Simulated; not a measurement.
# MnSe (Fm-3m): magnetic orders compared

One table from this session's results is given with a row withheld; the runs are named, their logs left out.

The COD entry's cell or inner coordinates are ideal or old and differ from later refinements, so a difference from it is no clean test against experiment.

Program: an electronic-structure code. Level of theory: DFT PBE, scalar-relativistic, plane waves, PAW. These are calculated values, not measurements.

## The system as given

It takes space group Fm-3m (No. 225, cubic). Conventional cell: a = 5.384 Å, b = 5.384 Å, c = 5.384 Å, α = 90.00°, β = 90.00°, γ = 90.00°. Around Mn (site symmetry m-3m) lie 6 Se at 2.69 Å. Se (site symmetry m-3m) is surrounded by 6 Mn at 2.69 Å.

Structure file:

```xyz
2
Lattice="0.0000 2.6920 2.6920 2.6920 0.0000 2.6920 2.6920 2.6920 0.0000" Properties=species:S:1:pos:R:3 pbc="T T T"
Mn    0.0000    0.0000    0.0000
Se    2.6920    2.6920    2.6920
```

This cell comes from an earlier session at PBE: 19.508 Å³/atom at -0.02 GPa, on a 12×12×12 mesh.

The first run:

The input, input.yaml:

```yaml
crystal:
  lattice:
    - [0.0, 2.6919824701, -2.6919824701]
    - [0.0, 2.6919824701, 2.6919824701]
    - [5.3839649402, 0.0, 0.0]
  atoms:
    - { symbol: Mn, position: [0.0, 0.0, 0.0], spin: 5.0 }
    - { symbol: Se, position: [0.0, 1.0, 0.5] }
    - { symbol: Mn, position: [0.5, 0.5, 0.5], spin: 5.0 }
    - { symbol: Se, position: [0.5, 1.5, 1.0] }
basis:
  ecutwfc: 420
  ecutrho_ratio: 4
kpoints:
  mp_grid: { grid: [8, 8, 6] }
hamiltonian:
  xc: pbe
scf:
  occupations: { method: gaussian, width: 0.05 }
  lower_state_search: "off"
output:
  forces: true
  stress: true
  eigenvalues: true
  populations: true
magnetization:
  spin_polarized: true
```

Run with:

```console
$ dft run input.yaml --threads 2 --pin off --max-ram 5120MiB --backend cpu --events-out ev --progress --plain --runs-dir out
```

Steps of the session up to this table: Ferromagnetic, larger cell; Antiferromagnetic, propagation vector (1, 0, 0); Antiferromagnetic, propagation vector (1/2, 1/2, -1/2); No spin polarisation.

One table of the session follows, with a row left open; its other results are not shown here.

```
                                                 order  above the lowest (meV/atom)  largest moment (μB)  pressure (GPa)
                                         ferromagnetic                            ?                    ?               ?
       antiferromagnetic, propagation vector (1, 0, 0)                         46.8                 4.20             0.5
antiferromagnetic, propagation vector (1/2, 1/2, -1/2)                          0.0                 4.15             0.5
                                  no spin polarisation                       1124.0                 0.00           -17.3
```

Q: Estimate the row for ferromagnetic from the others.

The run gave: above the lowest (meV/atom): 59.3; largest moment (μB): 4.19; pressure (GPa): 0.0. In the column «above the lowest (meV/atom)» it lies between antiferromagnetic, propagation vector (1, 0, 0) (46.8) and no spin polarisation (1124.0).

The first row is the run of the earlier session that started with parallel moments (-4684.2748 eV/atom). A larger cell is measured against the parallel state in that same cell where that was run, so that mesh errors cancel.

The work goes on in this order: antiferromagnetic, propagation vector (1/2, 1/2, -1/2), the lowest.

Limits of these values: Only these orders were tried, at zero temperature; the one found in experiment may not be among them.

Wall time of the runs, where recorded: PBE single point (6 runs, 2 to 4 atoms), 0.75 to 7.9 s each; PBE cell relaxation (4 atoms), 29 s. They ran on 2 threads of AMD EPYC 9R45 (Zen 5). The times give a sense of scale, and aren't a controlled comparison. The hosts were shared, and the program was a development build.
